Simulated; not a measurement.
**LuSb: how the settings move a single-point run**

Question: which choices in the input matter for LuSb?

Computed with an electronic-structure code (reference: DFT, LDA, all-electron PAW with datasets made for the crystal, scalar-relativistic, unless a step's input says otherwise).

**1. The structure to begin with**

Symmetry: Fm-3m, No. 225, cubic system. Conventional cell: a = 6.079 Å, b = 6.079 Å, c = 6.079 Å, α = 90.00°, β = 90.00°, γ = 90.00°. Lu (site symmetry m-3m) is surrounded by 6 Sb at 3.04 Å. Sb (site symmetry m-3m) is surrounded by 6 Lu at 3.04 Å.

As a file:

```
Lu Sb
1.0
     0.00000    3.03933    3.03933
     3.03933    0.00000    3.03933
     3.03933    3.03933    0.00000
Lu Sb
1 1
Direct
  0.00000 0.00000 0.00000
  0.50000 0.50000 0.50000
```

**2. Reference**

Input file input.yaml:

```yaml
crystal:
  lattice:
    - [0.0, 3.0393308489, 3.0393308489]
    - [3.0393308489, 0.0, 3.0393308489]
    - [3.0393308489, 3.0393308489, 0.0]
  atoms:
    - { symbol: Lu, position: [0.0, 0.0, 0.0] }
    - { symbol: Sb, position: [0.5, 0.5, 0.5] }
kpoints:
  mp_grid: { grid: [10, 10, 10] }
scf:
  occupations: { method: fermi_dirac, width: 0.05 }
hamiltonian:
  xc: lda
  pseudopotentials: { kind: all_electron, datasets: crystal }
output:
  forces: true
  stress: true
  eigenvalues: true
  efg: { contact_densities: true }
```

The run is started by

```bash
$ dft run input.yaml --threads 1 --pin off --max-ram 2048MiB --backend cpu --events-out ev --progress --plain --runs-dir out
```

The main lines of its log:

```text
[...]
Basis set: ecut = 340 eV, 821 PW (Γ)
[...]
k-points: 47 of 1000
[...]
SCF iter   1: F=—  HF=-572225.836768 eV  |F-HF|=—  |Δ(HF+E_count)|=         —  Δρ=3.21e-2  dr2=9.75e-1  ethr=2.67e-3  ⟨swp⟩=3.8  Hψ=5386  notcnv=0
preconditioner: auto → none  [insulator: Δε(μ)=0.247 eV  Ē_g=17.229 eV  σ=0.050 eV  W_gap=0.72  n_scr=14 (ndim 8)  ℏωp=30.5 eV  f_vac=0.000  D(μ)=0.23/eV (n_scr^D=0)  ε∞_Penn≈4.1]
[...]
SCF iter   2: F=—  HF=-572225.560224 eV  |F-HF|=—  |Δ(HF+E_count)|=   2.77e-1  Δρ=1.13e-2  dr2=7.17e-2  ethr=1.40e-4  ⟨swp⟩=3.7  Hψ=5520  notcnv=0  defer=6
[...]
SCF iter   8: F=—  HF=-572225.533176 eV  |F-HF|=—  |Δ(HF+E_count)|=   5.01e-9  Δρ=7.82e-6  dr2=3.74e-8  ethr=3.56e-10  ⟨swp⟩=3.8  Hψ=2610  notcnv=0
SCF iter   9: F=-572225.533176 eV  HF=-572225.533176 eV  |F-HF|=4.07e-9  |Δ(HF+E_count)|=   1.50e-8  Δρ=1.17e-6  dr2=1.69e-9  ethr=2.98e-11  ⟨swp⟩=4.1  Hψ=3125  notcnv=0
[...]
SCF converged after 9 iterations
Free energy (F): -572225.533176 eV
[...]
E sigma→0 (E₀):  -572225.531506 eV
[...]
Fermi energy:    14.177985 eV
[...]
  P = ⅓ Tr σ = -4.7408 GPa (-47.408 kbar)
[...]
```

Wall time 10 s (1 thread of Intel Xeon Platinum 8488C (Sapphire Rapids), shared host); peak memory 0.67 GiB.

**3. Variant: mp_grid.grid [3, 3, 3], mp_grid.shift [0.5, 0.5, 0.5], n_extra_bands 1**

input.yaml: that of step 2 with these lines changed.

```diff
@@ -9,5 +9,6 @@
 kpoints:
-  mp_grid: { grid: [10, 10, 10] }
+  mp_grid: { grid: [3, 3, 3], shift: [0.5, 0.5, 0.5] }
 scf:
   occupations: { method: fermi_dirac, width: 0.05 }
+  n_extra_bands: 1
 hamiltonian:
```

The run is started by

```bash
$ dft run input.yaml --threads 1 --pin off --max-ram 2048MiB --backend cpu --events-out ev --progress --plain --runs-dir out
```

The log of the run:

```text
Warning: crystal.symmetry: narrowed to the stabiliser of the k-point mesh — unitary ops 48 → 12; excluded 36 operations that carry a point of the 3×3×3 mesh (shift [0.5, 0.5, 0.5]) off the mesh (the run samples exactly the mesh kpoints.mp_grid names, as under crystal.symmetry.detect: false, and its converged state has the mesh's symmetry, not the crystal's; ε∞, the Born charges and the force constants of a linear response (`dielectric:` by the response, `phonons.method: dfpt`) are averaged over those of the crystal's operations that the state keeps within a tolerance, where `mesh_tensors`, `unaveraged_element` or `gamma_mean_max_change_ev_ang2` stands beside them; a row that `dielectric.field_direction` solves alone is averaged likewise, with nothing beside; a Γ-centred mesh of equal divisions is mapped onto itself by every operation and keeps the whole group, as does a half-shifted one under kpoints.further_shifts: images)
hamiltonian.pseudopotentials.datasets: crystal makes datasets for this crystal and solves the spheres of its atoms anew in each pass: cutoff 340.0 eV, the density's 1360.0 eV; for an error of 0.50 meV an atom under PBE, 1.0 meV for the cell; an energy difference from a run of another recipe may be off by several times the error for the cell, under r2SCAN by more, where some 0.1 meV an atom stays at smaller errors; Sb in spheres of 1.376 Å, 15 of its electrons in bands; Lu in spheres of 1.376 Å, 25 of its electrons in bands
scf.n_extra_bands = 1 over 20 filled bands (N_el = 40.0): the run solves 21 bands
Sb, Lu: output.efg is read without spin–orbit coupling, which moves field gradients at and beside such atoms by some per cent and up to a factor of two; PAW files take it under magnetization.noncollinear and magnetization.spin_orbit
Engine: dft
Pseudopotentials: kind: all_electron
Pseudopotential: Lu, paw, valence charge 25, recommended cutoff 340 eV (normal), Koelling and Harmon's equation, gaussian nucleus
Pseudopotential: Sb, paw, valence charge 15, recommended cutoff 340 eV (normal), Koelling and Harmon's equation, gaussian nucleus
Functional definition: SPW92
  exchange = slater_x
  correlation = pw_c
Crystal: 2 atoms, lattice volume = 56.152 Å³
Basis set: ecut = 340 eV, 821 PW (Γ)
Bands: 21, of which v1, the nominal top of the filled ones, is band 20 counted from 1 (19 counted from 0)
Symmetry: 12 space group operations
k-points: 6 of 27
Non-local potential: Lu, projectors of the file, l = 0: 2, l = 1: 2, l = 2: 1, l = 3: 2
Non-local potential: Sb, projectors of the file, l = 0: 1, l = 1: 1, l = 2: 2
PAW form: soft (Blöchl's): semilocal exchange-correlation on the pseudo side does not see the compensation charge
PAW one-centre angular grid: Lu, 590 points (default); XC on its mesh's 1827 points in the sphere
PAW one-centre angular grid: Sb, 590 points (default); XC on its mesh's 1863 points in the sphere
Initial density: superposition of atomic densities (neutral atoms: chi_scale 0, normalization atom)
Initial wavefunctions: pseudopotential atomic-orbital guess
Functional: x = slater, c = lda
iter 1 solved again at ethr=2.80e-3 eV; its pass at ethr=1.00e-1 eV (dr2=1.12e0 eV) is discarded
SCF iter   1: F=—  HF=-572225.830631 eV  |F-HF|=—  |Δ(HF+E_count)|=         —  Δρ=3.30e-2  dr2=1.03e0  ethr=2.80e-3  ⟨swp⟩=3.2  Hψ=603  notcnv=0
preconditioner: auto → none  [insulator: Δε(μ)=1.245 eV  Ē_g=15.907 eV  σ=0.050 eV  W_gap=1.00  n_scr=14 (ndim 8)  ℏωp=30.5 eV  f_vac=0.000  D(μ)=0.00/eV (n_scr^D=0)  ε∞_Penn≈4.7]
iter 2 solved again at ethr=1.37e-4 eV; its pass at ethr=2.57e-3 eV (dr2=5.50e-2 eV) is discarded
SCF iter   2: F=—  HF=-572225.536073 eV  |F-HF|=—  |Δ(HF+E_count)|=   2.95e-1  Δρ=1.19e-2  dr2=7.33e-2  ethr=1.37e-4  ⟨swp⟩=3.5  Hψ=622  notcnv=0  defer=1
eigensolver tolerance schedule calibrated: the retry pair's looser diagonalisation under-reported the residual by θ = 0.25 (0.20/decade); ethr = c·dr2/N_el runs at the constant in force after the calibration composes with the one it found (an armed cap, an earlier calibration), c = 2.6e-2
SCF iter   3: F=—  HF=-572225.512634 eV  |F-HF|=—  |Δ(HF+E_count)|=   2.34e-2  Δρ=5.53e-3  dr2=1.33e-2  ethr=4.74e-5  ⟨swp⟩=4.2  Hψ=391  notcnv=0
SCF iter   4: F=—  HF=-572225.508425 eV  |F-HF|=—  |Δ(HF+E_count)|=   4.21e-3  Δρ=1.96e-3  dr2=1.65e-3  ethr=8.61e-6  ⟨swp⟩=3.7  Hψ=378  notcnv=0
SCF iter   5: F=—  HF=-572225.509448 eV  |F-HF|=—  |Δ(HF+E_count)|=   1.02e-3  Δρ=3.73e-4  dr2=6.58e-5  ethr=1.06e-6  ⟨swp⟩=3.2  Hψ=339  notcnv=0
SCF iter   6: F=—  HF=-572225.509448 eV  |F-HF|=—  |Δ(HF+E_count)|=   1.43e-7  Δρ=1.60e-4  dr2=6.20e-6  ethr=4.25e-8  ⟨swp⟩=4.5  Hψ=377  notcnv=0
SCF iter   7: F=—  HF=-572225.509445 eV  |F-HF|=—  |Δ(HF+E_count)|=   2.50e-6  Δρ=3.58e-5  dr2=1.34e-6  ethr=4.01e-9  ⟨swp⟩=4.0  Hψ=391  notcnv=0
SCF iter   8: F=—  HF=-572225.509445 eV  |F-HF|=—  |Δ(HF+E_count)|=   3.67e-7  Δρ=1.00e-5  dr2=7.87e-8  ethr=8.69e-10  ⟨swp⟩=4.0  Hψ=324  notcnv=0
SCF iter   9: F=-572225.509445 eV  HF=-572225.509445 eV  |F-HF|=1.50e-8  |Δ(HF+E_count)|=   1.00e-8  Δρ=2.96e-6  dr2=1.09e-8  ethr=5.09e-11  ⟨swp⟩=5.0  Hψ=390  notcnv=0
WARN: the highest band is filled with 1.2e-4 of the fullest, over 1e-4: some electrons' levels may lie over the bands that the run carries, whose energy it lacks; set scf.n_extra_bands higher, or leave it out
SCF 1 converged in 9 iterations: F = -572225.509445 eV  dr2 = 1.09e-8
  Residual-converged pass: ⟨swp⟩=5.3  Hψ=270  notcnv=0  max |occ|·‖R‖ = 5.2e-6 eV (tolerance 5.3e-6 eV)  dr2=1.87e-8  dr2_onsite=2.23e-8  max |Δocc| = 1.0e-12
SCF converged after 9 iterations
Free energy (F): -572225.509445 eV
Harris-Foulkes:  -572225.509445 eV  (|F-HF|=1.50e-8)
Internal energy: -572225.509394 eV  (E = F + TS)
E sigma→0 (E₀):  -572225.509420 eV
Entropy (-TS):   -0.000051 eV (-0.025 meV/atom)
Past the cutoff: the bands carry plane waves up to 1.75 times it, of which those up to 1.5 times it add -0.000623 eV an atom, each by itself; the spheres take 0.000272 eV an atom off the energy for waves past 1.75 times it
By the cutoff:   a pressure is off by up to 0.006 GPa (1.2 times the spheres' own share and the shells' term, over an atom's volume, and 0.004 GPa: a bound that held against runs at twice the plane waves)
Past the cutoffs: a stress includes 0.0021 GPa for waves and charges beyond them, in addition to the slope of what the spheres take
In the spheres:  the bands' charges fall short by 7.5e-7 e at most (sound up to 1e-3)
Fermi energy:    14.142152 eV
--- Per-component energies (eV) ---
  The terms above E_closure are by the made datasets' own strengths, without shells solved beside the bands.
--- Forces (eV/Å), atoms counted from 1 ---
  atom   1  Lu    -0.00000000     0.00000000     0.00000000
  atom   2  Sb     0.00000000     0.00000000     0.00000000
  max |Σ_I F_I| component: 1.90e-29 eV/Å
--- Stress (GPa, compression-positive) ---
       -4.312161      -1.086493      -1.086493
       -1.086493      -4.312161      -1.086493
       -1.086493      -1.086493      -4.312161
  P = ⅓ Tr σ = -4.3122 GPa (-43.122 kbar)
--- PAW observables at the nuclei: V_zz in 10²¹ V/m², potentials from the cell's mean, atoms counted from 1 ---
  atom   1  Lu V_zz =    +4.891853   η = 0.0000   by run symmetry: allowed
            electrostatic potential = -13862.556874 V   contact ρ = 6935325.554497 e/Å³
  atom   2  Sb V_zz =    +6.477093   η = 0.0000   by run symmetry: allowed
            electrostatic potential = -8408.458012 V   contact ρ = 1344559.857926 e/Å³
--- Band table (eV; the first three rows and the last of 6) ---
  k-point 0: bands = ["-42.4521", "-13.8234", "-13.8234", "-13.7784", "-13.7657", "-13.7657", "-13.1643", "-13.0679", "-13.0679", "4.0369", "8.7020", "8.7143", "8.7143", "8.7273", "8.7351", "8.7351", "8.7615", "12.7606", "13.7095", "13.7095", "15.7181"]
  k-point 1: bands = ["-42.4513", "-13.8758", "-13.8472", "-13.7755", "-13.7690", "-13.7618", "-13.1367", "-13.1127", "-13.0139", "5.2124", "8.7127", "8.7210", "8.7320", "8.7347", "8.7411", "8.7510", "8.7535", "10.0295", "12.1207", "12.4180", "16.6671"]
  k-point 2: bands = ["-42.4516", "-13.8633", "-13.8243", "-13.7746", "-13.7689", "-13.7624", "-13.1375", "-13.0771", "-13.0740", "4.7024", "8.7106", "8.7202", "8.7217", "8.7280", "8.7367", "8.7454", "8.7498", "10.9551", "12.7051", "13.1141", "15.1360"]
  k-point 5: bands = ["-42.4513", "-13.8759", "-13.8759", "-13.7850", "-13.7631", "-13.7631", "-13.2010", "-13.0124", "-13.0124", "5.4201", "8.7225", "8.7225", "8.7287", "8.7425", "8.7425", "8.7622", "8.7687", "9.3054", "12.3145", "12.3145", "17.0913"]
  guard bands above this table: 0 of the run's 21 bands, where the rule asks 2: the bands that hold charge and the lowest empty level above them stay in the table. A level can be missing at the table's top as with no guard band: raise scf.n_extra_bands
```

Wall time 4.2 s (1 thread of Intel Xeon Platinum 8488C (Sapphire Rapids), shared host); peak memory 0.55 GiB.

Changing the k-point mesh and band count moves the energy by +11.9 meV/atom, and the pressure goes from -4.7 to -4.3 GPa and a gap of 0.89 eV opens on the mesh. Sampling errors of the energy have no fixed sign. Of the settings changed, the mesh is the one that moves energies this far. A gap read on a mesh depends on which points the mesh holds, and a coarse mesh shifts the density too. Cost: 4.2 s against 10 s. The variant is not converged in its settings.

**4. All runs together**

| run | ending | energy change | pressure (GPa) | gap (eV) | force (eV/Å) | cycles | time |
| --- | --- | --- | --- | --- | --- | --- | --- |
| reference | converged | 0 | -4.7 | 0.00 | 0.00 | 9 | 10 s |
| 1: mp_grid.grid [3, 3, 3], mp_grid.shift [0.5, 0.5, 0.5], n_extra_bands 1 | converged | +11.9 meV/atom | -4.3 | 0.89 | 0.00 | 9 | 4.2 s |

Residual by cycle in the longest SCF loop of each run; runs are numbered as in the table. The quantity is the density residual dr2, in eV.

| cycle | reference | run 1 |
| --- | --- | --- |
| 1 | 0.975 | 1.03 |
| 2 | 0.0717 | 0.0733 |
| 3 | 0.0134 | 0.0133 |
| 4 | 0.00142 | 0.00165 |
| 5 | 3.9e-5 | 6.6e-5 |
| 6 | 5.1e-6 | 6.2e-6 |
| 7 | 4.5e-7 | 1.3e-6 |
| 8 | 3.7e-8 | 7.9e-8 |
| 9 | 1.7e-9 | 1.1e-8 |

**Reading.** Changing the k-point mesh and band count moves the energy by +11.9 meV/atom, and the pressure goes from -4.7 to -4.3 GPa and a gap of 0.89 eV opens on the mesh. Sampling errors of the energy have no fixed sign. Of the settings changed, the mesh is the one that moves energies this far. A gap read on a mesh depends on which points the mesh holds, and a coarse mesh shifts the density too. Cost: 4.2 s against 10 s.
